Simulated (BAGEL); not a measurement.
**CH4BFO2 (SMILES COB(O)F): HF/3-21G (density fitting with qzvpp-jkfit)**

Aim: the vertical ionisation energy of CH4BFO2 at HF/3-21G (density fitting with qzvpp-jkfit), from 2 runs. 

The results are computed with BAGEL 1.2.2.

## (1) The structure to begin with

CH4BFO2 has 9 atoms, charge 0, and is taken as a singlet. As SMILES, `COB(O)F`. The coordinates come from a PBE0-D4/def2-TZVP relaxation. This is one conformer, not always the lowest.

Bond lengths: C1–O2 1.414 Å, O2–B3 1.344 Å, B3–O4 1.361 Å, B3–F5 1.336 Å, C1–H6 1.092 Å, C1–H7 1.091 Å, C1–H8 1.092 Å, O4–H9 0.959 Å. Some angles: C1–O2–B3 122.2°, O2–B3–O4 122.7°, O2–B3–F5 117.4°, O4–B3–F5 119.9°, O2–C1–H6 108.8°, O2–C1–H7 111.8°, O2–C1–H8 108.7°, B3–O4–H9 112.6°, H6–C1–H7 109.3°, H6–C1–H8 108.7°.

## (2) A single-point energy at HF/3-21G (density fitting with qzvpp-jkfit)

Contents of input.json:

```json
{ "bagel": [

{
  "title": "molecule",
  "basis": "3-21g",
  "df_basis": "qzvpp-jkfit",
  "angstrom": "true",
  "geometry": [
    { "atom": "C", "xyz": [      -0.649300,       0.491300,      -1.085900 ] },
    { "atom": "O", "xyz": [      -0.487000,       0.689600,       0.304600 ] },
    { "atom": "B", "xyz": [       0.320400,      -0.085100,       1.049500 ] },
    { "atom": "O", "xyz": [       1.040400,      -1.114300,       0.524700 ] },
    { "atom": "F", "xyz": [       0.401500,       0.187700,       2.355300 ] },
    { "atom": "H", "xyz": [      -1.701500,       0.285200,      -1.291400 ] },
    { "atom": "H", "xyz": [      -0.040700,      -0.337700,      -1.451200 ] },
    { "atom": "H", "xyz": [      -0.363100,       1.407000,      -1.606600 ] },
    { "atom": "H", "xyz": [       1.567700,      -1.570100,       1.184000 ] }
  ]
},

{ "title": "hf" },

{ "title": "print", "file": "orbitals.molden", "orbitals": "true" }

]}
```

Started as:

```bash
$ BAGEL_NUM_THREADS=1 BAGEL input.json > input.out
```

Output:

```text
* using 1 threads per process

  ===============================================================
  ===============================================================

  *** Geometry ***

  { "atom" : "C", "xyz" : [     -1.226999,      0.928422,     -2.052054 ] },
  { "atom" : "O", "xyz" : [     -0.920297,      1.303155,      0.575611 ] },
  { "atom" : "B", "xyz" : [      0.605468,     -0.160816,      1.983268 ] },
  { "atom" : "O", "xyz" : [      1.966071,     -2.105722,      0.991539 ] },
  { "atom" : "F", "xyz" : [      0.758725,      0.354702,      4.450872 ] },
  { "atom" : "H", "xyz" : [     -3.215369,      0.538950,     -2.440392 ] },
  { "atom" : "H", "xyz" : [     -0.076912,     -0.638161,     -2.742371 ] },
  { "atom" : "H", "xyz" : [     -0.686160,      2.658845,     -3.036034 ] },
  { "atom" : "H", "xyz" : [      2.962524,     -2.967059,      2.237436 ] },

  Number of auxiliary basis functions:      453

  Since a DF basis is specified, we compute 2- and 3-index integrals:
    o Being stored without compression. Storage requirement is 0.010 GB

  Number of basis functions:       53
  Number of electrons      :       40

    * METHOD: MOLECULE                             0.17

  *** RHF ***

  === Nuclear Repulsion ===
   174.2211037082

      * DIIS with orbital gradients will be used.

  === RHF iteration (3-21g) ===
      0       -312.32965479          0.02952222           0.02
      1       -312.46438143          0.01540892           0.03
      2       -312.50275060          0.00129907           0.03
      3       -312.50330463          0.00027220           0.03
      4       -312.50332232          0.00008942           0.02
      5       -312.50332531          0.00002030           0.03
      6       -312.50332548          0.00000671           0.03
      7       -312.50332549          0.00000191           0.03
      8       -312.50332549          0.00000072           0.03
      9       -312.50332549          0.00000027           0.03
     10       -312.50332549          0.00000009           0.03
     11       -312.50332549          0.00000004           0.02
     12       -312.50332549          0.00000001           0.03
    * SCF iteration converged.

    * Permanent dipole moment:
           (   -0.362335,     0.599090,     0.551978) a.u.

    * METHOD: HF                                   0.45

    * METHOD: PRINT                                0.01

  ===============================================================
```

It took 0.83 s on 1 thread of Intel Xeon 6975P-C (Granite Rapids), shared host.

## (3) The doublet cation, same level

Contents of input.json:

```json
{ "bagel" : [

{
  "title" : "molecule",
  "basis" : "3-21g",
  "df_basis" : "qzvpp-jkfit",
  "angstrom" : true,
  "geometry" : [
    { "atom" : "C", "xyz" : [   -0.649300,    0.491300,   -1.085900 ] },
    { "atom" : "O", "xyz" : [   -0.487000,    0.689600,    0.304600 ] },
    { "atom" : "B", "xyz" : [    0.320400,   -0.085100,    1.049500 ] },
    { "atom" : "O", "xyz" : [    1.040400,   -1.114300,    0.524700 ] },
    { "atom" : "F", "xyz" : [    0.401500,    0.187700,    2.355300 ] },
    { "atom" : "H", "xyz" : [   -1.701500,    0.285200,   -1.291400 ] },
    { "atom" : "H", "xyz" : [   -0.040700,   -0.337700,   -1.451200 ] },
    { "atom" : "H", "xyz" : [   -0.363100,    1.407000,   -1.606600 ] },
    { "atom" : "H", "xyz" : [    1.567700,   -1.570100,    1.184000 ] }
  ]
},
{ "title" : "uhf", "charge" : 1, "nopen" : 1 },
{ "title" : "print", "file" : "orbitals.molden", "orbitals" : true }

]}
```

Started as:

```bash
$ BAGEL_NUM_THREADS=1 BAGEL input.json > input.out
```

Output:

```text
* using 1 threads per process

  ===============================================================
  ===============================================================

  *** Geometry ***

  { "atom" : "C", "xyz" : [     -1.226999,      0.928422,     -2.052054 ] },
  { "atom" : "O", "xyz" : [     -0.920297,      1.303155,      0.575611 ] },
  { "atom" : "B", "xyz" : [      0.605468,     -0.160816,      1.983268 ] },
  { "atom" : "O", "xyz" : [      1.966071,     -2.105722,      0.991539 ] },
  { "atom" : "F", "xyz" : [      0.758725,      0.354702,      4.450872 ] },
  { "atom" : "H", "xyz" : [     -3.215369,      0.538950,     -2.440392 ] },
  { "atom" : "H", "xyz" : [     -0.076912,     -0.638161,     -2.742371 ] },
  { "atom" : "H", "xyz" : [     -0.686160,      2.658845,     -3.036034 ] },
  { "atom" : "H", "xyz" : [      2.962524,     -2.967059,      2.237436 ] },

  Number of auxiliary basis functions:      453

  Since a DF basis is specified, we compute 2- and 3-index integrals:
    o Being stored without compression. Storage requirement is 0.010 GB

  Number of basis functions:       53
  Number of electrons      :       40

    * METHOD: MOLECULE                             0.15

  *** Open-shell HF ***

  === Nuclear Repulsion ===
   174.2211037082

      * DIIS with orbital gradients will be used.

  === UHF iteration (3-21g) ===
      0       -311.89711933          0.05613120           0.05
      1       -312.04968987          0.03324904           0.06
      2       -312.09008559          0.01832376           0.05
      3       -312.10862078          0.00455218           0.07
      4       -312.11736351          0.00263591           0.06
      5       -312.12074415          0.00094806           0.06
      6       -312.12091685          0.00028822           0.06
      7       -312.12093628          0.00013803           0.05
      8       -312.12094309          0.00006633           0.06
      9       -312.12094612          0.00001594           0.05
     10       -312.12094746          0.00000751           0.06
     11       -312.12094792          0.00000378           0.05
     12       -312.12094801          0.00000206           0.06
     13       -312.12094803          0.00000103           0.06
     14       -312.12094804          0.00000045           0.06
     15       -312.12094804          0.00000034           0.07
     16       -312.12094804          0.00000023           0.06
     17       -312.12094804          0.00000015           0.06
     18       -312.12094804          0.00000012           0.06
     19       -312.12094804          0.00000011           0.06
     20       -312.12094804          0.00000010           0.07
     21       -312.12094804          0.00000008           0.06
     22       -312.12094804          0.00000006           0.06
     23       -312.12094804          0.00000003           0.06
     24       -312.12094804          0.00000002           0.05
     25       -312.12094804          0.00000001           0.06
     26       -312.12094804          0.00000001           0.06
    * SCF iteration converged.

    * S^2 (UHF) is 0.7610

    * Permanent dipole moment:
           (    0.420288,    -0.056562,     1.594756) a.u.

    * METHOD: UHF                                  1.71

    * METHOD: PRINT                                0.01

  ===============================================================
```

It took 2 s on 1 thread of Intel Xeon 6975P-C (Granite Rapids), shared host.

## (4) Results

At HF/3-21G (density fitting with qzvpp-jkfit):

| quantity | value |
| --- | --- |
| singlet CH4BFO2: total energy | -312.50333 Eh |
| singlet CH4BFO2: dipole moment | 2.27 D |
| singlet CH4BFO2: HOMO energy | -12.49 eV |
| singlet CH4BFO2: LUMO energy | 6.74 eV |
| singlet CH4BFO2: HOMO–LUMO gap | 19.23 eV |
| doublet cation: total energy | -312.12095 Eh |
| doublet cation: ⟨S²⟩ | 0.761 |
| vertical ionisation energy (to the doublet cation) | 10.405 eV |

Removing an electron at fixed nuclei costs 10.41 eV (240 kcal/mol). The negative HOMO energy of the first species, 12.49 eV, lies 2.08 eV above that difference.
